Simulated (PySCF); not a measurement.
# OsO4 (osmium tetroxide) at 6 levels

Aim: a comparison of 6 runs (BHLYP/def2-SVP, PBE/def2-SVP, TPSS/def2-SVP, r2SCAN/def2-SVP, revPBE/def2-SVP, wB97M-V/def2-SVP) of OsO4 (osmium tetroxide). 

Program for the calculation: PySCF 2.14.0.

**1. The system as given**

OsO4: 5 atoms, total charge 0, spin state singlet. As SMILES, `[O]=[Os](=[O])(=[O])=[O]`. One bond was lengthened or shortened from a relaxed shape.

Bond lengths: O1–Os2 2.429 Å, Os2–O3 1.620 Å, Os2–O4 1.620 Å, Os2–O5 1.620 Å. Angles: O1–Os2–O3 109.5°, O1–Os2–O4 109.5°, O1–Os2–O5 109.5°, O3–Os2–O4 109.5°, O3–Os2–O5 109.5°, O4–Os2–O5 109.5°.

**2. A single-point energy at BHLYP/def2-SVP (core potential) (run 1)**

Contents of run.py:

```python
from pyscf import gto, dft

system = gto.M(
    atom=[
    ('O', (-1.281595, -0.194156, 2.054675)),
    ('Os', (0.000040, 0.000030, -0.000000)),
    ('O', (1.371890, -0.849850, 0.137080)),
    ('O', (-0.871690, -0.577930, -1.236590)),
    ('O', (0.354150, 1.557180, -0.270300)),
],
    basis='def2-svp',
    max_memory=1860,
    verbose=3,
    ecp={'Os': 'def2-svp'},
)

mf = dft.RKS(system)
mf.xc = 'bhandhlyp'
mf.grids.level = 5
mf.conv_tol = 1e-10
mf.kernel()
if not mf.converged:
    mf = mf.newton().run(mf.mo_coeff, mf.mo_occ)

etot = mf.e_tot
print('Final energy', etot)
```

Launch:

```sh
$ OMP_NUM_THREADS=1 python run.py
```

Output:

```text
converged SCF energy = -390.77127867066
Final energy -390.7712786706595
```

It took 26 s on 1 thread of Intel Xeon at 2.70GHz, shared host; peak memory 0.45 GiB.

**3. A single-point energy at PBE/def2-SVP (core potential) (run 2)**

Contents of input.py:

```python
from pyscf import gto, dft

mol = gto.M(
    atom='''
O     -1.281595    -0.194156     2.054675
Os     0.000040     0.000030     0.000000
O      1.371890    -0.849850     0.137080
O     -0.871690    -0.577930    -1.236590
O      0.354150     1.557180    -0.270300
''',
    charge=0,
    max_memory=1860,
    verbose=3,
    spin=0,
    ecp={'Os': 'def2-svp'},
    basis='def2-svp',
)

mf = dft.RKS(mol, xc='pbe')
mf.conv_tol = 1e-10
mf.grids.level = 5
mf.kernel()
if not mf.converged:
    mf = mf.newton().run(mf.mo_coeff, mf.mo_occ)

etot = mf.e_tot
print(f'total energy: {etot:.8f} hartree')
```

Launch:

```sh
$ OMP_NUM_THREADS=1 python input.py
```

Output:

```text
converged SCF energy = -390.988919738765
total energy: -390.98891974 hartree
```

It took 29 s on 1 thread of Intel Xeon at 2.70GHz, shared host; peak memory 0.45 GiB.

Run 3 isn't shown in full; the table further down has it.

**4. A single-point energy at r2SCAN/def2-SVP (core potential) (run 4)**

Contents of calc.py:

```python
from pyscf import gto, dft

mol = gto.Mole()
mol.atom = [
    ('O', (-1.281595, -0.194156, 2.054675)),
    ('Os', (0.000040, 0.000030, -0.000000)),
    ('O', (1.371890, -0.849850, 0.137080)),
    ('O', (-0.871690, -0.577930, -1.236590)),
    ('O', (0.354150, 1.557180, -0.270300)),
]
mol.verbose = 3
mol.basis = 'def2-svp'
mol.charge = 0
mol.ecp = {'Os': 'def2-svp'}
mol.max_memory = 1860
mol.build()

ks = dft.RKS(mol, xc='r2scan')
ks.grids.level = 5
ks.conv_tol = 1e-10
ks.kernel()
if not ks.converged:
    ks = ks.newton().run(ks.mo_coeff, ks.mo_occ)

etot = ks.e_tot
print(f'total energy: {etot:.8f} hartree')
```

Launch:

```sh
$ OMP_NUM_THREADS=1 python calc.py
```

Output:

```text
SCF not converged.
SCF energy = -391.103320880065
converged SCF energy = -391.103320881488
total energy: -391.10332088 hartree
```

Run time: 75 s. Hardware: 1 thread of Intel Xeon at 2.70GHz, shared host; peak memory 0.66 GiB.

Run 5 isn't shown in full; the table further down has it.

**5. A single-point energy at wB97M-V/def2-SVP (core potential) (run 6)**

Contents of calc.py:

```python
from pyscf import gto, dft

mol = gto.Mole()
mol.atom = '''
O     -1.281595    -0.194156     2.054675
Os     0.000040     0.000030     0.000000
O      1.371890    -0.849850     0.137080
O     -0.871690    -0.577930    -1.236590
O      0.354150     1.557180    -0.270300
'''
mol.verbose = 4
mol.basis = 'def2-svp'
mol.charge = 0
mol.spin = 0
mol.ecp = {'Os': 'def2-svp'}
mol.max_memory = 1860
mol.build()

mf = dft.RKS(mol)
mf.xc = 'wb97m-v'
mf.nlcgrids.level = 1
mf.conv_tol = 1e-10
mf.grids.level = 5
mf.kernel()
if not mf.converged:
    mf = mf.newton().run(mf.mo_coeff, mf.mo_occ)

energy = mf.e_tot
print('E = %.10f Eh' % energy)
```

Launch:

```sh
$ OMP_NUM_THREADS=1 python calc.py
```

Output:

```text
PySCF version 2.14.0

[... 97 lines left out ...]
converged SCF energy = -390.940529129207
E = -390.9405291292 Eh
```

It took 2.1 min on 1 thread of Intel Xeon at 2.70GHz, shared host; peak memory 0.46 GiB.

**6. All runs side by side**

```tsv
run	level	nlc grid	energy (Eh)	dipole moment (D)	HOMO energy (eV)	LUMO energy (eV)	wall time
1	BHLYP/def2-SVP (core potential)	–	-390.771279	2.23	-10.15	-3.90	26 s
2	PBE/def2-SVP (core potential)	–	-390.988920	2.28	-6.61	-5.21	29 s
3	TPSS/def2-SVP (core potential)	–	-391.259680	2.34	-6.71	-5.22	40 s
4	r2SCAN/def2-SVP (core potential)	–	-391.103321	2.44	-6.98	-5.43	75 s
5	revPBE/def2-SVP (core potential)	–	-391.232007	2.30	-6.53	-5.12	35 s
6	wB97M-V/def2-SVP (core potential)	1	-390.940529	2.65	-10.50	-2.59	2.1 min
```

**7. Summary of results**

| quantity | value |
| --- | --- |
| run 6: total energy | -390.94053 Eh |
| run 6: dipole moment | 2.65 D |
| run 6: HOMO energy | -10.50 eV |
| run 6: LUMO energy | -2.59 eV |
| run 6: HOMO–LUMO gap | 7.91 eV |

In words: The dipole moment (its size) runs from 2.23 D (BHLYP/def2-SVP) to 2.65 D (wB97M-V/def2-SVP). The HOMO–LUMO gap runs from 1.41 eV (PBE/def2-SVP) to 7.91 eV (wB97M-V/def2-SVP). Totals of different functionals can't be ranked against each other. All runs together took 5.5 min, the longest 2.1 min.
